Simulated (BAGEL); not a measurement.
# HF/STO-3G (density fitting with qzvpp-jkfit) run of SiHOF3 (sif3oh)

Aim: the electronic atomisation energy of SiHOF3 (sif3oh) at HF/STO-3G (density fitting with qzvpp-jkfit), from 5 runs. 

The calculation is run with BAGEL 1.2.2.

17 further runs of the same task are left out: 17 set aside as unsound or not needed.

## Step 1: Starting point

SiHOF3: 6 atoms, total charge 0, spin state singlet. SMILES: `O[Si](F)(F)F`. The shape is that of a PBE0-D4/def2-TZVP optimisation.

Bond lengths: O1–Si2 1.604 Å, Si2–F3 1.572 Å, Si2–F4 1.572 Å, Si2–F5 1.565 Å, O1–H6 0.958 Å. Angles: O1–Si2–F3 112.4°, O1–Si2–F4 112.4°, O1–Si2–F5 107.6°, F3–Si2–F4 106.8°, F3–Si2–F5 108.8°, F4–Si2–F5 108.8°, Si2–O1–H6 120.4°.

## Step 2: The energy at HF/STO-3G (density fitting with qzvpp-jkfit)

The input, hf.json:

```json
{ "bagel" : [

{
  "title" : "molecule",
  "basis" : "sto-3g",
  "df_basis" : "qzvpp-jkfit",
  "angstrom" : "true",
  "geometry" : [
    { "atom" : "O", "xyz" : [   -0.219800,    0.531700,    1.122400 ] },
    { "atom" : "Si", "xyz" : [    0.217900,   -0.093400,   -0.288700 ] },
    { "atom" : "F", "xyz" : [   -0.639100,    0.464300,   -1.482900 ] },
    { "atom" : "F", "xyz" : [    0.075600,   -1.658700,   -0.320700 ] },
    { "atom" : "F", "xyz" : [    1.718500,    0.281100,   -0.527400 ] },
    { "atom" : "H", "xyz" : [   -1.111000,    0.410900,    1.451000 ] }
  ]
},
{
  "title" : "hf"
},
{
  "title" : "print",
  "file" : "orbitals.molden",
  "orbitals" : "true"
}

]}
```

Run with:

```console
$ BAGEL_NUM_THREADS=1 BAGEL hf.json > hf.out
```

The log of the run:

```text
* using 1 threads per process

  ===============================================================
  ===============================================================

  *** Geometry ***

  { "atom" : "O", "xyz" : [     -0.415362,      1.004767,      2.121029 ] },
  { "atom" : "Si", "xyz" : [      0.411771,     -0.176500,     -0.545564 ] },
  { "atom" : "F", "xyz" : [     -1.207724,      0.877400,     -2.802275 ] },
  { "atom" : "F", "xyz" : [      0.142863,     -3.134489,     -0.606035 ] },
  { "atom" : "F", "xyz" : [      3.247494,      0.531202,     -0.996642 ] },
  { "atom" : "H", "xyz" : [     -2.099486,      0.776488,      2.741993 ] },

  Number of auxiliary basis functions:      454

  Since a DF basis is specified, we compute 2- and 3-index integrals:
    o Being stored without compression. Storage requirement is 0.003 GB

  Number of basis functions:       30
  Number of electrons      :       50

    * METHOD: MOLECULE                             0.10

  *** RHF ***

  === Nuclear Repulsion ===
   271.0402966062

      * DIIS with orbital gradients will be used.

  === RHF iteration (sto-3g) ===
      0       -654.09967916          0.01915942           0.02
      1       -654.22241029          0.00295772           0.02
      2       -654.22555766          0.00083401           0.01
      3       -654.22596819          0.00016445           0.01
      4       -654.22598404          0.00003584           0.01
      5       -654.22598482          0.00000538           0.01
      6       -654.22598484          0.00000117           0.01
      7       -654.22598484          0.00000032           0.01
      8       -654.22598484          0.00000006           0.01
      9       -654.22598484          0.00000001           0.01
    * SCF iteration converged.

    * Permanent dipole moment:
           (    0.552407,     0.057863,    -0.234762) a.u.

    * METHOD: HF                                   0.20

    * METHOD: PRINT                                0.00

  ===============================================================
```

It took 0.6 s on 1 thread of Intel Xeon 6975P-C (Granite Rapids), shared host.

## Step 3: The F atom at the same level

The input, input.json:

```json
{ "bagel": [

{
  "title": "molecule",
  "basis": "sto-3g",
  "df_basis": "qzvpp-jkfit",
  "angstrom": "true",
  "geometry": [
    { "atom": "F", "xyz": [       0.000000,       0.000000,       0.000000 ] }
  ]
},

{ "title": "uhf", "nopen": 1 },

{ "title": "print", "file": "orbitals.molden", "orbitals": "true" }

]}
```

Run the same way, it converges to -97.98659 Eh (log not shown).

## Step 4: The H atom, same level

The input, input.json:

```json
{ "bagel" : [

{
  "title" : "molecule",
  "basis" : "sto-3g",
  "df_basis" : "qzvpp-jkfit",
  "angstrom" : "true",
  "geometry" : [
    { "atom" : "H", "xyz" : [       0.000000,       0.000000,       0.000000 ] }
  ]
},

{ "title" : "uhf", "nopen" : 1 },

{ "title" : "print", "file" : "orbitals.molden", "orbitals" : "true" }

]}
```

Run the same way, it converges to -0.46658 Eh (log not shown).

## Step 5: The O atom, same level

The input, calc.json:

```json
{ "bagel": [

{
  "title": "molecule",
  "basis": "sto-3g",
  "df_basis": "qzvpp-jkfit",
  "angstrom": "true",
  "geometry": [
    { "atom": "O", "xyz": [    0.000000,    0.000000,    0.000000 ] }
  ]
},
{
  "title": "uhf",
  "nopen": 2
},
{
  "title": "print",
  "file": "orbitals.molden",
  "orbitals": "true"
}

]}
```

Run the same way, it converges to -73.80422 Eh (log not shown).

## Step 6: The Si atom at the same level

The input, calc.json:

```json
{ "bagel" : [

{
  "title" : "molecule",
  "basis" : "sto-3g",
  "df_basis" : "qzvpp-jkfit",
  "angstrom" : true,
  "geometry" : [
    { "atom" : "Si", "xyz" : [       0.000000,       0.000000,       0.000000 ] }
  ]
},

{ "title" : "uhf", "nopen" : 2 },

{ "title" : "print", "file" : "orbitals.molden", "orbitals" : true }

]}
```

Run with:

```console
$ BAGEL_NUM_THREADS=1 BAGEL calc.json > calc.out
```

The log of the run:

```text
* using 1 threads per process

  ===============================================================
  ===============================================================

  *** Geometry ***

  { "atom" : "Si", "xyz" : [      0.000000,      0.000000,      0.000000 ] },

  Number of auxiliary basis functions:      128

  Since a DF basis is specified, we compute 2- and 3-index integrals:
    o Being stored without compression. Storage requirement is 0.000 GB

  Number of basis functions:        9
  Number of electrons      :       14

    * METHOD: MOLECULE                             0.01

  *** Open-shell HF ***

  === Nuclear Repulsion ===
     0.0000000000

      * DIIS with orbital gradients will be used.

  === UHF iteration (sto-3g) ===
      0       -285.46639827          0.00666438           0.00
      1       -285.46647031          0.00069007           0.00
      2       -285.46647119          0.00008640           0.00
      3       -285.46647121          0.00000286           0.00
      4       -285.46647121          0.00000000           0.00
    * SCF iteration converged.

    * S^2 (UHF) is 2.0000

    * Permanent dipole moment:
           (    0.000000,    -0.000000,    -0.000000) a.u.

    * METHOD: UHF                                  0.02

    * METHOD: PRINT                                0.00

  ===============================================================
```

Wall time 0.34 s (1 thread of Intel Xeon 6975P-C (Granite Rapids), shared host).

## Step 7: Results

At HF/STO-3G (density fitting with qzvpp-jkfit):

```
                     quantity          value
       molecule: total energy  -654.22598 Eh
      molecule: dipole moment         1.53 D
        molecule: HOMO energy      -10.79 eV
        molecule: LUMO energy       12.10 eV
      molecule: HOMO–LUMO gap       22.89 eV
         F atom: total energy   -97.98659 Eh
        F atom: dipole moment         0.00 D
                 F atom: ⟨S²⟩          0.750
         H atom: total energy    -0.46658 Eh
        H atom: dipole moment         0.00 D
                 H atom: ⟨S²⟩          0.750
         O atom: total energy   -73.80422 Eh
        O atom: dipole moment         0.00 D
                 O atom: ⟨S²⟩          2.000
        Si atom: total energy  -285.46647 Eh
       Si atom: dipole moment         0.00 D
                Si atom: ⟨S²⟩          2.000
electronic atomisation energy      14.393 eV
```

Taking the molecule apart into free atoms costs 14.39 eV (332 kcal/mol), before zero-point energy and without spin-orbit coupling. Hartree–Fock lacks the correlation of the bonding pairs, which as a rule makes this value much too low; in minimal bases other errors can mask that. In a minimal basis such a difference can be off by several eV, whatever the method.
